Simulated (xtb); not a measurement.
# B2NH4F+ (SMILES B[NH+]BF): GFN1-xTB

What is the vertical electron affinity of B2NH4F+ at GFN1-xTB? 

Program for the calculation: xtb 6.7.1.

4 further runs of the same task are left out: 4 set aside as unsound or not needed.

## (1) The system as given

The species is B2NH4F+ (8 atoms), meant as a doublet with charge +1. SMILES: `B[NH+]BF`. The coordinates come from a GFN2-xTB relaxation. This is one conformer, not always the lowest.

Bond lengths: B1–N2 1.359 Å, N2–B3 1.469 Å, B3–F4 1.286 Å, B1–H5 1.182 Å, B1–H6 1.184 Å, N2–H7 1.016 Å, B3–H8 1.174 Å. Angles: B1–N2–B3 125.2°, N2–B3–F4 119.9°, B1–N2–H7 121.8°, B3–N2–H7 112.9°, N2–B1–H5 129.2°, N2–B1–H6 122.3°, N2–B3–H8 119.7°, F4–B3–H8 120.4°, H5–B1–H6 108.5°.

## (2) Energy and gradient at GFN1-xTB

The input, input.inp:

```
$chrg 1
$spin 1
$end
```

The input, start.xyz:

```xyz
8
start
B     -0.09804000     1.14382000    -0.44318000
N      0.09132000     0.16273000     0.47790000
B      0.05060000    -1.27915000     0.20064000
F      0.05841000    -1.69820000    -1.01504000
H     -0.51468000     1.06287000    -1.54626000
H      0.17327000     2.27621000    -0.22637000
H      0.24638000     0.37301000     1.46005000
H     -0.00726000    -2.04129000     1.09226000
```

Launch:

```
xtb start.xyz --input input.inp --gfn 1 --grad > run.log 2> xtb.err
```

The program printed:

```text
* xtb version 6.7.1
[...]
          :  # basis functions                  24          :
[...]
          :  # electrons                        21          :
[...]
          :  Hamiltonian                  GFN1-xTB          :
[...]
          :  net charge                          1          :
          :  unpaired electrons                  1          :
[...]
   *** convergence criteria satisfied after 13 iterations ***
[...]
         ::                     SUMMARY                     ::
         :::::::::::::::::::::::::::::::::::::::::::::::::::::
         :: total energy             -12.787620558757 Eh    ::
         :: gradient norm              0.027304992987 Eh/a0 ::
         :: HOMO-LUMO gap              4.780625949749 eV    ::
         ::.................................................::
         :: SCC energy               -12.914094038702 Eh    ::
         :: -> electrostatic           0.140219369504 Eh    ::
         :: repulsion energy           0.128153316872 Eh    ::
         :: dispersion energy         -0.001679836927 Eh    ::
         :: halogen bond corr.         0.000000000000 Eh    ::
         :: add. restraining           0.000000000000 Eh    ::
         :: total charge               1.000000000000 e     ::
         :::::::::::::::::::::::::::::::::::::::::::::::::::::
[...]
        11        1.0000           -0.6797839             -18.4979 (HOMO)
        12                         -0.5040991             -13.7172 (LUMO)
[...]
     #   Z sym  total        # sym  WBO       # sym  WBO       # sym  WBO
 ---------------------------------------------------------------------------
     1   5 B    3.203 --     2 N    1.457     5 H    0.811     6 H    0.744
     2   7 N    3.434 --     1 B    1.457     3 B    0.960     7 H    0.873
     3   5 B    3.122 --     4 F    1.167     2 N    0.960     8 H    0.838
     4   9 F    1.295 --     3 B    1.167
     5   1 H    0.974 --     1 B    0.811
     6   1 H    0.938 --     1 B    0.744
     7   1 H    0.929 --     2 N    0.873
     8   1 H    0.989 --     3 B    0.838
 ---------------------------------------------------------------------------
[...]
          | TOTAL ENERGY              -12.787620558757 Eh   |
          | GRADIENT NORM               0.027304992987 Eh/α |
          | HOMO-LUMO GAP               4.780625949749 eV   |
           -------------------------------------------------
[...]
```

Standard error:

```text
normal termination of xtb
```

It took 0.034 s on 1 thread of Intel Xeon Platinum 8259CL at 2.50GHz (Skylake/Cascade Lake), shared host.

## (3) Singlet neutral B2NH4F, same level

The input, .CHRG:

```
0
```

The input, .UHF:

```
0
```

The input, in.coord:

```
$coord angs
    -0.0980400     1.1438200    -0.4431800  B
     0.0913200     0.1627300     0.4779000  N
     0.0506000    -1.2791500     0.2006400  B
     0.0584100    -1.6982000    -1.0150400  F
    -0.5146800     1.0628700    -1.5462600  H
     0.1732700     2.2762100    -0.2263700  H
     0.2463800     0.3730100     1.4600500  H
    -0.0072600    -2.0412900     1.0922600  H
$end
```

Launch:

```
xtb in.coord --json --grad --gfn 1 > xtb.out 2> xtb.err
```

The program printed:

```text
* xtb version 6.7.1
[...]
          :  # basis functions                  24          :
[...]
          :  # electrons                        22          :
[...]
          :  Hamiltonian                  GFN1-xTB          :
[...]
          :  net charge                          0          :
          :  unpaired electrons                  0          :
[...]
   *** convergence criteria satisfied after 11 iterations ***
[...]
         ::                     SUMMARY                     ::
         :::::::::::::::::::::::::::::::::::::::::::::::::::::
         :: total energy             -13.342651296823 Eh    ::
         :: gradient norm              0.107510669735 Eh/a0 ::
         :: HOMO-LUMO gap              4.637028918199 eV    ::
         ::.................................................::
         :: SCC energy               -13.469124776767 Eh    ::
         :: -> electrostatic           0.030197630932 Eh    ::
         :: repulsion energy           0.128153316872 Eh    ::
         :: dispersion energy         -0.001679836927 Eh    ::
         :: halogen bond corr.         0.000000000000 Eh    ::
         :: add. restraining           0.000000000000 Eh    ::
         :: total charge               0.000000000000 e     ::
         :::::::::::::::::::::::::::::::::::::::::::::::::::::
[...]
        11        2.0000           -0.4259861             -11.5917 (HOMO)
        12                         -0.2555785              -6.9546 (LUMO)
[...]
     #   Z sym  total        # sym  WBO       # sym  WBO       # sym  WBO
 ---------------------------------------------------------------------------
     1   5 B    3.319 --     2 N    1.307     5 H    0.969     6 H    0.963
     2   7 N    3.404 --     1 B    1.307     3 B    1.117     7 H    0.921
     3   5 B    3.221 --     2 N    1.117     4 F    1.082     8 H    0.945
     4   9 F    1.171 --     3 B    1.082
     5   1 H    0.996 --     1 B    0.969
     6   1 H    0.996 --     1 B    0.963
     7   1 H    0.971 --     2 N    0.921
     8   1 H    0.996 --     3 B    0.945
 ---------------------------------------------------------------------------
[...]
          | TOTAL ENERGY              -13.342651296823 Eh   |
          | GRADIENT NORM               0.107510669735 Eh/α |
          | HOMO-LUMO GAP               4.637028918199 eV   |
           -------------------------------------------------
[...]
```

Standard error:

```text
normal termination of xtb
```

It took 0.034 s on 1 thread of Intel Xeon Platinum 8259CL at 2.50GHz (Skylake/Cascade Lake), shared host.

## (4) Results

Level: GFN1-xTB.

| quantity | value |
| --- | --- |
| doublet B2NH4F+: total energy | -12.78762 Eh |
| doublet B2NH4F+: HOMO energy (partly filled) | -18.50 eV |
| doublet B2NH4F+: LUMO energy | -13.72 eV |
| doublet B2NH4F+: dispersion energy | -4.41 kJ/mol |
| doublet B2NH4F+: largest force on an atom | 0.843 eV/Å |
| singlet neutral B2NH4F: total energy | -13.34265 Eh |
| singlet neutral B2NH4F: dipole moment | 2.60 D |
| singlet neutral B2NH4F: HOMO energy | -11.59 eV |
| singlet neutral B2NH4F: LUMO energy | -6.95 eV |
| singlet neutral B2NH4F: HOMO–LUMO gap | 4.64 eV |
| singlet neutral B2NH4F: dispersion energy | -4.41 kJ/mol |
| singlet neutral B2NH4F: largest force on an atom | 3.049 eV/Å |
| vertical electron affinity (to the singlet neutral) | 15.103 eV |

In words: At fixed nuclei the extra electron is bound by 15.10 eV (1457 kJ/mol). The largest force (doublet B2NH4F+) is 0.84 eV/Å: the shape isn't a stationary point for this species at this level. No empirical shift is applied, and without it xTB methods put this difference several eV too high. Mulliken charges (doublet B2NH4F+) run from -0.34 on N2 to +0.58 on B3.
